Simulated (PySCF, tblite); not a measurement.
# C₅H₆F₃PSe: geometry, infrared bands and NMR shifts

Aim: predict the infrared bands and NMR shifts of C₅H₆F₃PSe (`CCC1=C[P@]1(=[Se])C(F)(F)F`).

Programs: tblite 0.8.0 and PySCF 2.14.0, with density-fitted response routines of our own. Each step states its level of theory. These are calculated values for one molecule in the gas phase, unless marked as measured. Atoms count from 0, in the outputs and in this text.

## Step 1: Starting geometry

16 atoms, charge 0, multiplicity 1; geometry from: force field or distance geometry start.

Bonds of the start (Å): C0–C1 1.52, C1–C2 1.51, C2–C3 1.33, C3–P4 1.79, P4–Se5 2.06, P4–C6 1.80, C6–F7 1.39, C6–F8 1.39, C6–F9 1.37, P4–C2 1.78, C0–H10 1.13, C0–H11 1.09, C0–H12 1.12, C1–H13 1.11, C1–H14 1.11, C3–H15 1.10.

## Step 2: Relaxing the molecule with GFN2-xTB

The job: settings as JSON, then the geometry in Å.

```
{"job": {"kind": "relax", "xc": "GFN2-xTB", "basis": "xTB"}, "charge": 0, "multiplicity": 1}
C     -2.408000     0.516900     0.251300
C     -1.494600    -0.521600     0.873400
C     -0.261900    -0.549600    -0.001700
C      0.459100    -1.332500    -0.797600
P      1.112400     0.332000    -0.717100
Se     0.591200     2.015300    -1.780800
C      2.735800     0.336900     0.067100
F      2.915000    -0.707900     0.969800
F      3.664300     0.106400    -0.936700
F      3.027200     1.535300     0.655900
H     -2.458800     0.259800    -0.842900
H     -1.884600     1.475600     0.322700
H     -3.427800     0.519300     0.717900
H     -1.233400    -0.147200     1.888800
H     -1.998200    -1.505300     0.913900
H      0.654600    -2.324500    -1.236300
```

Started as:

```sh
$ OMP_NUM_THREADS=1 python probes_run.py task.json out
```

One launch serves the whole session: the jobs run in the order shown.

Output:

```text
step      E/eV     max force
  0    -913.41914    2.741
  1    -913.73445    1.953
  2    -913.85714    1.369
  3    -913.93308    0.961
  4    -914.00728    0.416
  5    -914.02030    0.341
  6    -914.03856    0.217
  7    -914.04430    0.253
  8    -914.05579    0.316
  9    -914.06617    0.308
 10    -914.07685    0.212
 11    -914.08468    0.192
 12    -914.09192    0.197
 13    -914.09986    0.211
 14    -914.10795    0.189
 15    -914.11423    0.170
 16    -914.11914    0.150
 17    -914.12366    0.151
 18    -914.12777    0.180
 19    -914.13129    0.158
 20    -914.13417    0.119
 21    -914.13656    0.095
 22    -914.13843    0.098
 23    -914.13984    0.104
 24    -914.14116    0.106
 25    -914.14268    0.110
 26    -914.14429    0.102
 27    -914.14593    0.109
 28    -914.14778    0.099
 29    -914.15014    0.158
 30    -914.15321    0.175
 31    -914.15663    0.159
 32    -914.15965    0.119
 33    -914.16208    0.111
 34    -914.16430    0.106
 35    -914.16647    0.107
 36    -914.16835    0.095
 37    -914.16973    0.099
 38    -914.17081    0.092
 39    -914.17200    0.077
 40    -914.17332    0.080
 41    -914.17446    0.069
 42    -914.17533    0.081
 43    -914.17616    0.066
 44    -914.17708    0.073
 45    -914.17809    0.073
 46    -914.17897    0.060
 47    -914.17960    0.061
 48    -914.18006    0.054
 49    -914.18047    0.047
 50    -914.18082    0.049
 51    -914.18106    0.041
 52    -914.18123    0.032
 53    -914.18135    0.024
 54    -914.18149    0.021
 55    -914.18159    0.018
 56    -914.18165    0.016
 57    -914.18169    0.016
 58    -914.18174    0.022
 59    -914.18182    0.030
 60    -914.18193    0.031
 61    -914.18206    0.026
 62    -914.18220    0.029
 63    -914.18239    0.039
 64    -914.18269    0.054
 65    -914.18310    0.060
 66    -914.18345    0.042
 67    -914.18366    0.028
 68    -914.18380    0.026
 69    -914.18394    0.029
 70    -914.18412    0.031
 71    -914.18428    0.025
 72    -914.18440    0.024
 73    -914.18451    0.025
 74    -914.18468    0.034
 75    -914.18490    0.036
 76    -914.18511    0.029
 77    -914.18529    0.033
 78    -914.18547    0.039
 79    -914.18575    0.044
 80    -914.18616    0.054
 81    -914.18661    0.046
 82    -914.18690    0.042
 83    -914.18707    0.030
 84    -914.18719    0.032
 85    -914.18738    0.028
 86    -914.18756    0.022
 87    -914.18770    0.024
 88    -914.18782    0.023
 89    -914.18797    0.028
 90    -914.18814    0.025
 91    -914.18829    0.027
 92    -914.18842    0.033
 93    -914.18859    0.034
 94    -914.18891    0.038
 95    -914.18947    0.047
 96    -914.19014    0.048
 97    -914.19063    0.053
 98    -914.19081    0.047
 99    -914.19106    0.034
100    -914.19126    0.032
101    -914.19170    0.032
102    -914.19194    0.030
103    -914.19209    0.024
104    -914.19220    0.024
105    -914.19242    0.028
106    -914.19267    0.038
107    -914.19295    0.045
108    -914.19321    0.044
109    -914.19347    0.039
110    -914.19376    0.036
111    -914.19407    0.042
112    -914.19432    0.049
113    -914.19455    0.062
114    -914.19465    0.047
115    -914.19485    0.032
116    -914.19496    0.031
117    -914.19509    0.018
118    -914.19516    0.014
119    -914.19521    0.011
120    -914.19522    0.010
```

The steps of the relaxation: (not every step is listed)

| step | energy from step 0 (eV) | largest force (eV/Å) |
| --- | --- | --- |
| 0 | 0.0000 | 2.7409 |
| 1 | -0.3153 | 1.9526 |
| 2 | -0.4380 | 1.3691 |
| 3 | -0.5139 | 0.9612 |
| 4 | -0.5881 | 0.4158 |
| 5 | -0.6012 | 0.3413 |
| 6 | -0.6194 | 0.2172 |
| 7 | -0.6252 | 0.2530 |
| 8 | -0.6367 | 0.3164 |
| 18 | -0.7086 | 0.1797 |
| 28 | -0.7286 | 0.0990 |
| 38 | -0.7517 | 0.0920 |
| 48 | -0.7609 | 0.0543 |
| 58 | -0.7626 | 0.0222 |
| 68 | -0.7647 | 0.0260 |
| 78 | -0.7663 | 0.0394 |
| 88 | -0.7687 | 0.0228 |
| 98 | -0.7717 | 0.0472 |
| 108 | -0.7741 | 0.0439 |
| 115 | -0.7757 | 0.0322 |
| 116 | -0.7758 | 0.0310 |
| 117 | -0.7760 | 0.0175 |
| 118 | -0.7760 | 0.0139 |
| 119 | -0.7761 | 0.0114 |
| 120 | -0.7761 | 0.0097 |

Close pairs (by a distance rule), those that changed most:

| bond | before (Å) | after (Å) | change (Å) |
| --- | --- | --- | --- |
| P4–C6 | 1.803 | 1.905 | +0.102 |
| C6–F7 | 1.392 | 1.337 | -0.055 |
| C6–F8 | 1.387 | 1.332 | -0.054 |
| C1–C2 | 1.512 | 1.466 | -0.046 |
| C0–H10 | 1.125 | 1.088 | -0.037 |
| C0–H12 | 1.121 | 1.086 | -0.035 |
| C6–F9 | 1.367 | 1.332 | -0.035 |
| C3–H15 | 1.102 | 1.070 | -0.032 |

The end geometry stands in the next job.

## Step 3: Harmonic vibrations with GFN2-xTB

The job: settings as JSON, then the geometry in Å.

```
{"job": {"kind": "ir", "xc": "GFN2-xTB", "basis": "xTB"}, "charge": 0, "multiplicity": 1}
C     -2.163173     0.629920     0.492630
C     -1.400163    -0.674517     0.714185
C     -0.224590    -0.720039    -0.161288
C      0.549198    -1.454229    -0.963532
P      0.991709     0.298876    -1.039943
Se     0.841204     1.699098    -2.570989
C      2.446047     0.483570     0.176243
F      2.318254    -0.328991     1.230167
F      3.610077     0.203688    -0.408537
F      2.509485     1.730821     0.639867
H     -2.520452     0.688206    -0.533221
H     -1.509159     1.481782     0.674587
H     -3.014991     0.692780     1.164056
H     -1.058788    -0.729329     1.752526
H     -2.037319    -1.540704     0.517373
H      0.655064    -2.451988    -1.336484
```

Output:

```text
mode    cm-1     km/mol
  1      10.7      0.08
  2      28.4      0.49
  3      55.3      1.25
  4      75.9      1.27
  5      83.3      1.88
  6     139.3      0.90
  7     173.2      2.14
  8     195.0      0.34
  9     236.2      2.34
 10     251.9      5.83
 11     306.1     17.79
 12     336.2     11.21
 13     461.6      8.81
 14     463.9      8.00
 15     486.8      7.68
 16     499.9     88.87
 17     599.6      4.14
 18     661.1     11.39
 19     689.5     42.90
 20     768.1    149.85
 21     810.5     10.26
 22     923.3      5.52
 23     959.4     19.78
 24    1050.8      5.29
 25    1064.1    150.03
 26    1072.1    219.57
 27    1076.3     15.86
 28    1078.0    233.59
 29    1107.2     21.14
 30    1209.7      1.97
 31    1284.0      1.57
 32    1411.6      2.83
 33    1435.9      3.61
 34    1486.2      8.66
 35    1492.6      8.26
 36    1693.6     34.96
 37    2947.5      5.09
 38    2965.0     13.00
 39    3023.1     25.25
 40    3042.6     18.30
 41    3054.0     22.89
 42    3128.9      3.61
```

The strongest bands and the atoms that carry them (share of the mass-weighted mode):

| cm⁻¹ | km/mol | atoms |
| --- | --- | --- |
| 500 | 88.9 | P4 47 %, C2 13 % |
| 690 | 42.9 | H15 62 %, C3 20 % |
| 768 | 149.8 | P4 49 %, H15 16 %, C3 15 %, C2 13 % |
| 1064 | 150.0 | C6 68 %, F7 28 % |
| 1072 | 219.6 | C6 66 %, F8 19 %, F9 11 % |
| 1078 | 233.6 | C6 69 %, F9 17 %, F8 11 % |
| 1694 | 35.0 | C2 62 %, C3 30 % |
| 3023 | 25.2 | H11 91 % |

## Step 4: NMR shieldings: PBE0/pcSseg-1

Settings changed since step 3:

```diff
@@ -1,2 +1,2 @@
-{"job": {"kind": "ir", "xc": "GFN2-xTB", "basis": "xTB"}, "charge": 0, "multiplicity": 1}
+{"job": {"kind": "nmr", "xc": "PBE0", "basis": "pcSseg-1"}, "charge": 0, "multiplicity": 1}
 C     -2.163173     0.629920     0.492630
```

Method: GIAO PBE0/pcSseg-1 NMR shielding, non-relativistic, gas phase.

Output:

```text
coarse grid: 70376 points
cycle   1  E = -3235.1124153795  dE =  7.485e-01  |g| = 1.118e+00  |ddm| = 4.016e+00
cycle   2  E = -3234.8257057383  dE =  2.867e-01  |g| = 1.587e+00  |ddm| = 2.169e+00
cycle   3  E = -3235.2765267574  dE = -4.508e-01  |g| = 2.832e-01  |ddm| = 1.730e+00
cycle   4  E = -3235.2890973167  dE = -1.257e-02  |g| = 1.095e-01  |ddm| = 4.990e-01
cycle   5  E = -3235.2917706550  dE = -2.673e-03  |g| = 3.138e-02  |ddm| = 2.171e-01
cycle   6  E = -3235.2920774374  dE = -3.068e-04  |g| = 7.282e-03  |ddm| = 6.180e-02
cycle   7  E = -3235.2920897626  dE = -1.233e-05  |g| = 2.234e-03  |ddm| = 9.816e-03
cycle   8  E = -3235.2920908970  dE = -1.134e-06  |g| = 7.473e-04  |ddm| = 3.192e-03
final grid: 148088 points
cycle   9  E = -3235.2920695317  dE =  2.273e-07  |g| = 1.309e-03  |ddm| = 3.231e-03
cycle  10  E = -3235.2920684374  dE =  1.094e-06  |g| = 2.456e-03  |ddm| = 4.022e-03
cycle  11  E = -3235.2920699610  dE = -1.524e-06  |g| = 1.559e-04  |ddm| = 2.623e-03
cycle  12  E = -3235.2920699664  dE = -5.429e-09  |g| = 2.106e-05  |ddm| = 1.562e-04
cycle  13  E = -3235.2920699665  dE = -8.640e-11  |g| = 7.860e-06  |ddm| = 3.336e-05
converged SCF energy = -3235.2920699665

GIAO shielding tensors (ppm)
atom      isotropic    diamagn.    paramagn.     s11        s22        s33       span
  0 C      171.632     247.643     -76.011    158.511    173.651    182.736     24.225
  1 C      160.311     246.582     -86.271    145.247    163.561    172.125     26.877
  2 C       11.377     265.199    -253.822   -104.662     -4.833    143.626    248.287
  3 C       44.065     261.345    -217.280    -66.976     31.176    167.996    234.972
  4 P      414.499     963.083    -548.583    159.430    294.188    789.880    630.449
  5 Se    2277.192    3000.037    -722.845   1685.827   2219.185   2926.564   1240.737
  6 C       54.336     249.833    -195.497     51.145     55.115     56.747      5.602
  7 F      245.967     476.541    -230.574    176.135    250.827    310.938    134.803
  8 F      250.958     469.011    -218.052    175.183    237.803    339.889    164.707
  9 F      247.889     472.091    -224.202    160.363    250.465    332.839    172.475
 10 H       30.251      29.790       0.461     26.325     29.188     35.239      8.914
 11 H       29.973      30.861      -0.888     25.659     29.715     34.546      8.887
 12 H       30.276      27.855       2.421     25.502     27.343     37.983     12.481
 13 H       28.965      30.031      -1.066     24.874     27.218     34.803      9.929
 14 H       28.702      29.120      -0.418     23.821     27.719     34.566     10.746
 15 H       23.334      33.299      -9.965     21.880     23.822     24.301      2.421
```

Wall time 66 s (1 thread of Arm Neoverse V1, shared host); peak memory 1.1 GiB.

The references, computed at this level on geometries of the same kind, shield at (ppm): ¹H TMS 31.72, ¹³C TMS 186.9, ¹⁹F CFCl3 170.9, ³¹P H3PO4 318.4, ⁷⁷Se Me2Se 1758. Their shielding less the atom's gives the shift. The references are single molecules in the gas phase, so shifts against H2O, NH3, PH3, H3PO4 or CFCl3 are not on the usual liquid scales and can be off by tens of ppm. Atoms listed in one row are averaged.

| atoms | environment | σ (ppm) | δ (ppm) |
| --- | --- | --- | --- |
| C2 | fully substituted alkene carbon | 11.4 | 175.5 |
| C3 | alkene CH | 44.1 | 142.9 |
| C6 | CF3 carbon | 54.3 | 132.6 |
| C1 | allylic sp3 CH2 | 160.3 | 26.6 |
| C0 | methyl carbon | 171.6 | 15.3 |
| H15 | hydrogen on an alkene CH | 23.33 | 8.38 |
| H14 | hydrogen on an allylic sp3 CH2 | 28.70 | 3.01 |
| H13 | hydrogen on an allylic sp3 CH2 | 28.96 | 2.75 |
| H10, H11, H12 | hydrogen on a methyl carbon | 30.17 | 1.55 |
| P4 | phosphorus bonded to 3 C, Se, in a 3-membered ring | 414.5 | -96.1 |
| Se5 | selenium bonded to P | 2277 | -519 |
| F7, F8, F9 | fluorine of a CF3 group | 248.3 | -77.3 |

Charges from the same density, by scheme (e):

| atoms | Mulliken | IAO | Hirshfeld | ESP fit |
| --- | --- | --- | --- | --- |
| C0 | -0.29 | -0.41 | -0.11 | -0.16 |
| C1 | -0.17 | -0.27 | -0.06 | 0.27 |
| C2 | -0.20 | -0.13 | 0.00 | -0.05 |
| C3 | -0.22 | -0.35 | -0.08 | -0.14 |
| P4 | 0.52 | 0.85 | 0.22 | -0.11 |
| Se5 | -0.34 | -0.45 | -0.25 | -0.18 |
| C6 | 0.66 | 0.61 | 0.21 | 0.62 |
| F7, F8, F9 | -0.25 | -0.27 | -0.09 | -0.19 |

Mayer bond orders: C0–C1 1.05, C1–C2 1.00, C2–C3 1.54, C3–P4 0.93, P4–Se5 1.59, P4–C6 0.78, C6–F7 0.98, C6–F8 1.01, C6–F9 1.01, P4–C2 0.88.

Ring of atoms C2, C3, P4: NICS(0) -20.2, NICS(1) -8.4, NICS(1)zz -13.7 ppm (means of both faces).

In rings of three or four atoms NICS is ruled by the nearby σ bonds, so it says little on aromaticity.

The fields below are evaluated on a grid from the run's orbitals.

Frontier orbitals at PBE0/pcSseg-1, with the share of their density that lies nearest to each atom:

| orbital | energy (eV) | lies on |
| --- | --- | --- |
| HOMO | -6.49 | Se5 75 %; P4 7 %; C2, C3 about 6 % each |
| LUMO | -1.15 | C2, C3 about 34 % each; H15 10 % |

ELF in a plane through or near 6 of the atoms.

Values, 10 rows by 14 columns:
```
0.00 0.00 0.00 0.00 0.00 0.00 0.00 0.00 0.00 0.00 0.00 0.00 0.00 0.00
0.00 0.00 0.00 0.00 0.00 0.00 0.00 0.00 0.00 0.00 0.00 0.00 0.00 0.00
0.00 0.00 0.00 0.02 0.13 0.04 0.00 0.00 0.13 0.07 0.00 0.00 0.00 0.00
0.00 0.00 0.00 0.41 0.87 0.57 0.00 0.06 1.00 0.91 0.40 0.39 0.00 0.00
0.00 0.00 0.56 0.47 0.32 0.46 0.22 0.03 0.38 0.44 1.00 0.99 0.01 0.00
0.00 0.01 0.72 0.73 0.38 0.32 0.34 0.64 0.41 0.66 0.11 0.08 0.00 0.00
0.00 0.00 0.07 0.19 0.00 0.08 0.70 0.53 0.40 0.99 0.89 0.00 0.00 0.00
0.00 0.00 0.00 0.00 0.00 0.12 0.24 0.05 0.02 0.81 0.30 0.00 0.00 0.00
0.00 0.00 0.00 0.00 0.00 0.00 0.01 0.00 0.00 0.00 0.00 0.00 0.00 0.00
0.00 0.00 0.00 0.00 0.00 0.00 0.00 0.00 0.00 0.00 0.00 0.00 0.00 0.00
```
The map spans 12.5 Å across and 10.4 Å up, centred on the molecule. Atoms in the plane (x, y in Å): C1 (1.5, -0.5), C6 (-2.4, 0.4), F8 (-3.6, 0.0), H11 (1.5, 1.6), H12 (3.1, 0.9), H14 (2.2, -1.4).

On the surface of density 0.002 e/bohr³ the electrostatic potential runs from -1.04 V near Se5 to 1.48 V near H15.

## Step 5: Results

| quantity | value |
| --- | --- |
| strongest single infrared mode (GFN2-xTB) | 1078 cm⁻¹, 234 km/mol |
| zero-point energy (GFN2-xTB) | 62.7 kcal/mol |
| ¹³C shifts against TMS (PBE0/pcSseg-1) | 175.5, 142.9, 132.6, 26.6, 15.3 ppm |
| ¹H shifts against TMS (PBE0/pcSseg-1, means over atoms taken as alike) | 8.38, 3.01, 2.75, 1.55 ppm |
| ³¹P shifts against H3PO4 (PBE0/pcSseg-1) | -96.1 ppm |
| ⁷⁷Se shifts against Me2Se (PBE0/pcSseg-1) | -519 ppm |
| ¹⁹F shifts against CFCl3 (PBE0/pcSseg-1, means over atoms taken as alike) | -77.3 ppm |
| surface potential, least and greatest | -1.04 V and 1.48 V |

**Reading.** Over 120 steps the energy fell by 0.776 eV; of the close pairs, P4–C6 changed most, 1.803 to 1.905 Å. All 42 modes are real, so the xTB geometry is a minimum. GFN2-xTB is a fitted tight-binding method: band positions and strengths are rough. Its intensities can rank the bands wrongly. At PBE0/pcSseg-1: Shielding is most anisotropic at Se5 (span 1241 ppm, paramagnetic term -723 ppm). At PBE0/pcSseg-1, counted by nearest atom on the grid, the HOMO lies on Se5 75 %; P4 7 %, the LUMO on C2, C3 about 34 % each; H15 10 %. Spin-orbit coupling is left out, which matters for shieldings and couplings at and beside the heavy atoms.
